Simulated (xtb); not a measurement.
# CH5BClNSi (SMILES Cl[SiH2]B1CN1) at GFN2-xTB, part 2 of 2

xtb 6.7.1.

**3. The distorted shape at the same level**

Input file coord:

```
$coord
     -4.444590491693      2.887934265711     -2.402227408529  cl
     -0.962581134457      3.052151465941     -0.645726975689  si
      0.395187086086     -0.430613781745     -0.346583330161  b
      0.212828515060     -3.318115300173      0.324647389306  c
      2.401320339989     -1.955055846480     -0.647805674426  n
     -1.394617879974      4.369991663197      2.268994157838  h
      0.653890592548      4.759896964765     -2.175460273574  h
     -0.697641531785     -4.643569203985     -0.958287676702  h
      0.314495780565     -3.968370059657      2.273899886858  h
      4.186166664698     -2.397818677480     -1.107576040548  h
$end
```

Run with:

```sh
xtb coord --json --chrg 0 --grad --parallel 1 > out.txt 2> xtb.err
```

Log:

```text
* xtb version 6.7.1
   ID    Z sym.   atoms
    1   17 cl     1
    2   14 si     2
    3    5 b      3
    4    6 c      4
    5    7 n      5
    6    1 h      6-10

           -------------------------------------------------
          |                Calculation Setup                |
           -------------------------------------------------

          program call               : xtb coord --json --chrg 0 --grad --parallel 1
          coordinate file            : coord
          omp threads                :                     1

           -------------------------------------------------
          |                 G F N 2 - x T B                 |
           -------------------------------------------------

      * Hamiltonian:
        H0-scaling (s, p, d)           1.850000    2.230000    2.230000
        zeta-weighting                 0.500000
      * Dispersion:
        s8                             2.700000
        a1                             0.520000
        a2                             5.000000
        s9                             5.000000
      * Repulsion:
        kExp                           1.500000    1.000000
        rExp                           1.000000
      * Coulomb:
        alpha                          2.000000
        third order                    shell-resolved
        anisotropic                    true
        a3                             3.000000
        a5                             4.000000
        cn-shift                       1.200000
        cn-exp                         4.000000
        max-rad                        5.000000

          ...................................................
          :                      SETUP                      :
          :.................................................:
          :  # basis functions                  37          :
          :  # atomic orbitals                  35          :
          :  # shells                           17          :
          :  # electrons                        28          :
          :  max. iterations                   250          :
          :  Hamiltonian                  GFN2-xTB          :
          :  restarted?                      false          :
          :  GBSA solvation                  false          :
          :  PC potential                    false          :
          :  electronic temp.          300.0000000     K    :
          :  accuracy                    1.0000000          :
          :  -> integral cutoff          0.2500000E+02      :
          :  -> integral neglect         0.1000000E-07      :
          :  -> SCF convergence          0.1000000E-05 Eh   :
          :  -> wf. convergence          0.1000000E-03 e    :
          :  Broyden damping             0.4000000          :
          :  net charge                          0          :
          :  unpaired electrons                  0          :
          ...................................................

 iter      E             dE          RMSdq      gap      omega  full diag
   1    -15.0875106 -0.150875E+02  0.869E+00    4.27       0.0  T
   2    -15.1760809 -0.885703E-01  0.563E+00    3.52       1.0  T
   3    -15.1762254 -0.144507E-03  0.347E+00    3.99       1.0  T
   4    -15.2405929 -0.643675E-01  0.208E+00    3.78       1.0  T
   5    -15.2500521 -0.945922E-02  0.110E+00    3.82       1.0  T
   6    -15.2515034 -0.145127E-02  0.446E-01    3.91       1.0  T
   7    -15.2520227 -0.519291E-03  0.191E-01    3.89       1.0  T
   8    -15.2520521 -0.294472E-04  0.661E-02    3.88       1.0  T
   9    -15.2520570 -0.488344E-05  0.313E-02    3.88       1.0  T
  10    -15.2520558  0.126908E-05  0.188E-02    3.88       1.7  T
  11    -15.2520572 -0.142495E-05  0.132E-02    3.88       2.4  T
  12    -15.2520582 -0.104365E-05  0.654E-03    3.88       4.8  T
  13    -15.2520585 -0.255570E-06  0.271E-03    3.88      11.7  T
  14    -15.2520586 -0.784377E-07  0.666E-04    3.88      47.5  T
  15    -15.2520586 -0.184361E-09  0.117E-04    3.88     270.0  T

   *** convergence criteria satisfied after 15 iterations ***

         #    Occupation            Energy/Eh            Energy/eV
      -------------------------------------------------------------
         1        2.0000           -1.0417478             -28.3474
       ...           ...                  ...                  ...
         8        2.0000           -0.4455309             -12.1235
         9        2.0000           -0.4360909             -11.8666
        10        2.0000           -0.4302376             -11.7074
        11        2.0000           -0.4124358             -11.2229
        12        2.0000           -0.4033192             -10.9749
        13        2.0000           -0.4003009             -10.8927
        14        2.0000           -0.3833081             -10.4303 (HOMO)
        15                         -0.2406836              -6.5493 (LUMO)
        16                         -0.1948428              -5.3019
        17                         -0.1705808              -4.6417
        18                         -0.1431291              -3.8947
        19                         -0.0783764              -2.1327
       ...                                ...                  ...
        35                          0.8419953              22.9119
      -------------------------------------------------------------
                  HL-Gap            0.1426245 Eh            3.8810 eV
             Fermi-level           -0.3119959 Eh           -8.4898 eV

 SCC (total)                   0 d,  0 h,  0 min,  0.005 sec
 SCC setup                      ...        0 min,  0.000 sec (  1.061%)
 Dispersion                     ...        0 min,  0.000 sec (  0.512%)
 classical contributions        ...        0 min,  0.000 sec (  0.241%)
 integral evaluation            ...        0 min,  0.001 sec ( 16.525%)
 iterations                     ...        0 min,  0.003 sec ( 53.224%)
 molecular gradient             ...        0 min,  0.001 sec ( 27.562%)
 printout                       ...        0 min,  0.000 sec (  0.753%)

         :::::::::::::::::::::::::::::::::::::::::::::::::::::
         ::                     SUMMARY                     ::
         :::::::::::::::::::::::::::::::::::::::::::::::::::::
         :: total energy             -15.122495141509 Eh    ::
         :: gradient norm              0.049719579173 Eh/a0 ::
         :: HOMO-LUMO gap              3.881011489322 eV    ::
         ::.................................................::
         :: SCC energy               -15.252046032131 Eh    ::
         :: -> isotropic ES            0.039775351232 Eh    ::
         :: -> anisotropic ES          0.001366070484 Eh    ::
         :: -> anisotropic XC          0.007121322714 Eh    ::
         :: -> dispersion             -0.005971482919 Eh    ::
         :: repulsion energy           0.129550890622 Eh    ::
         :: add. restraining           0.000000000000 Eh    ::
         :: total charge              -0.000000000000 e     ::
         :::::::::::::::::::::::::::::::::::::::::::::::::::::

           -------------------------------------------------
          |                Property Printout                |
           -------------------------------------------------

    * Orbital Energies and Occupations

         #    Occupation            Energy/Eh            Energy/eV
      -------------------------------------------------------------
         1        2.0000           -1.0417478             -28.3474
         2        2.0000           -0.6901317             -18.7794
         3        2.0000           -0.6293637             -17.1259
         4        2.0000           -0.5788397             -15.7510
         5        2.0000           -0.5342996             -14.5390
         6        2.0000           -0.5034998             -13.7009
         7        2.0000           -0.4785708             -13.0226
         8        2.0000           -0.4455309             -12.1235
         9        2.0000           -0.4360909             -11.8666
        10        2.0000           -0.4302376             -11.7074
        11        2.0000           -0.4124358             -11.2229
        12        2.0000           -0.4033192             -10.9749
        13        2.0000           -0.4003009             -10.8927
        14        2.0000           -0.3833081             -10.4303 (HOMO)
        15                         -0.2406836              -6.5493 (LUMO)
        16                         -0.1948428              -5.3019
        17                         -0.1705808              -4.6417
        18                         -0.1431291              -3.8947
        19                         -0.0783764              -2.1327
        20                         -0.0252911              -0.6882
        21                         -0.0216957              -0.5904
        22                          0.0047325               0.1288
        23                          0.0383662               1.0440
        24                          0.0386630               1.0521
        25                          0.0453278               1.2334
       ...                                ...                  ...
        35                          0.8419953              22.9119
      -------------------------------------------------------------
                  HL-Gap            0.1426245 Eh            3.8810 eV
             Fermi-level           -0.3119959 Eh           -8.4898 eV

     #   Z          covCN         q      C6AA      α(0)
     1  17 cl       0.802    -0.295   108.482    15.933
     2  14 si       3.331     0.467   116.003    21.630
     3   5 b        2.672     0.175    18.890     7.308
     4   6 c        3.656    -0.076    22.271     6.774
     5   7 n        2.608    -0.220    25.812     7.546
     6   1 h        0.685    -0.134     7.479     4.360
     7   1 h        0.912    -0.080     4.924     3.471
     8   1 h        0.925     0.012     2.860     2.645
     9   1 h        0.925     0.010     2.889     2.658
    10   1 h        0.861     0.141     1.461     1.894

 Mol. C6AA /au·bohr⁶  :       1986.082741
 Mol. C8AA /au·bohr⁸  :      70766.749266
 Mol. α(0) /au        :         74.217857

Wiberg/Mayer (AO) data.
largest (>0.10) Wiberg bond orders for each atom

 ---------------------------------------------------------------------------
     #   Z sym  total        # sym  WBO       # sym  WBO       # sym  WBO
 ---------------------------------------------------------------------------
     1  17 cl   1.142 --     2 si   1.034
     2  14 si   3.676 --     1 cl   1.034     7 h    0.878     3 b    0.872
                             6 h    0.864
     3   5 b    3.441 --     5 n    1.516     4 c    0.911     2 si   0.872
     4   6 c    3.869 --     8 h    0.978     9 h    0.978     5 n    0.958
                             3 b    0.911
     5   7 n    3.462 --     3 b    1.516     4 c    0.958    10 h    0.950
     6   1 h    0.982 --     2 si   0.864
     7   1 h    0.994 --     2 si   0.878
     8   1 h    1.000 --     4 c    0.978
     9   1 h    1.000 --     4 c    0.978
    10   1 h    0.980 --     5 n    0.950
 ---------------------------------------------------------------------------

Topologies differ in total number of bonds
Writing topology from bond orders to xtbtopo.mol

molecular dipole:
                 x           y           z       tot (Debye)
 q only:        1.109      -0.221       0.191
   full:        1.244      -0.535       0.039       3.443
molecular quadrupole (traceless):
                xx          xy          yy          xz          yz          zz
 q only:       -1.794       3.974       0.534      -3.980       1.199       1.260
  q+dip:       -1.503       1.474       0.590      -4.447       1.238       0.913
   full:       -0.993       1.850      -0.155      -3.593       1.174       1.148

           -------------------------------------------------
          | TOTAL ENERGY              -15.122495141509 Eh   |
          | GRADIENT NORM               0.049719579173 Eh/α |
          | HOMO-LUMO GAP               3.881011489322 eV   |
           -------------------------------------------------

------------------------------------------------------------------------
------------------------------------------------------------------------
 total:
 * wall-time:     0 d,  0 h,  0 min,  0.011 sec
 *  cpu-time:     0 d,  0 h,  0 min,  0.011 sec
 * ratio c/w:     1.000 speedup
 SCF:
 * wall-time:     0 d,  0 h,  0 min,  0.005 sec
 *  cpu-time:     0 d,  0 h,  0 min,  0.005 sec
 * ratio c/w:     1.000 speedup
```

Standard error:

```text
normal termination of xtb
```

Wall time 0.029 s (1 thread of Intel Xeon 6975P-C (Granite Rapids), shared host).

**4. Outcome**

What follows sums up all 2 parts.

Level: GFN2-xTB.

| quantity | value |
| --- | --- |
| first shape: total energy | -15.13330 Eh |
| first shape: dipole moment | 3.38 D |
| first shape: HOMO energy | -10.39 eV |
| first shape: LUMO energy | -6.38 eV |
| first shape: HOMO–LUMO gap | 4.01 eV |
| first shape: dispersion energy | -15.08 kJ/mol |
| first shape: largest force on an atom | 0.665 eV/Å |
| first shape: mean polarisability (D4 model) | 71.3 bohr³ |
| distorted shape: total energy | -15.12250 Eh |
| distorted shape: dipole moment | 3.44 D |
| distorted shape: HOMO energy | -10.43 eV |
| distorted shape: LUMO energy | -6.55 eV |
| distorted shape: HOMO–LUMO gap | 3.88 eV |
| distorted shape: dispersion energy | -15.68 kJ/mol |
| distorted shape: largest force on an atom | 1.895 eV/Å |
| distorted shape: mean polarisability (D4 model) | 74.2 bohr³ |
| energy change with the Si2–H6 bond stretched from 1.485 to 1.708 Å | 0.294 eV |

With the Si2–H6 bond stretched from 1.485 to 1.708 Å the energy rises by 0.29 eV (28.4 kJ/mol). The first shape isn't relaxed at this level, so the change isn't measured from a minimum. The largest force (first shape) is 0.67 eV/Å: the shape isn't a stationary point for this species at this level. Mulliken charges (first shape) run from -0.31 on Cl1 to +0.45 on Si2. Mulliken charges (distorted shape) run from -0.30 on Cl1 to +0.47 on Si2.
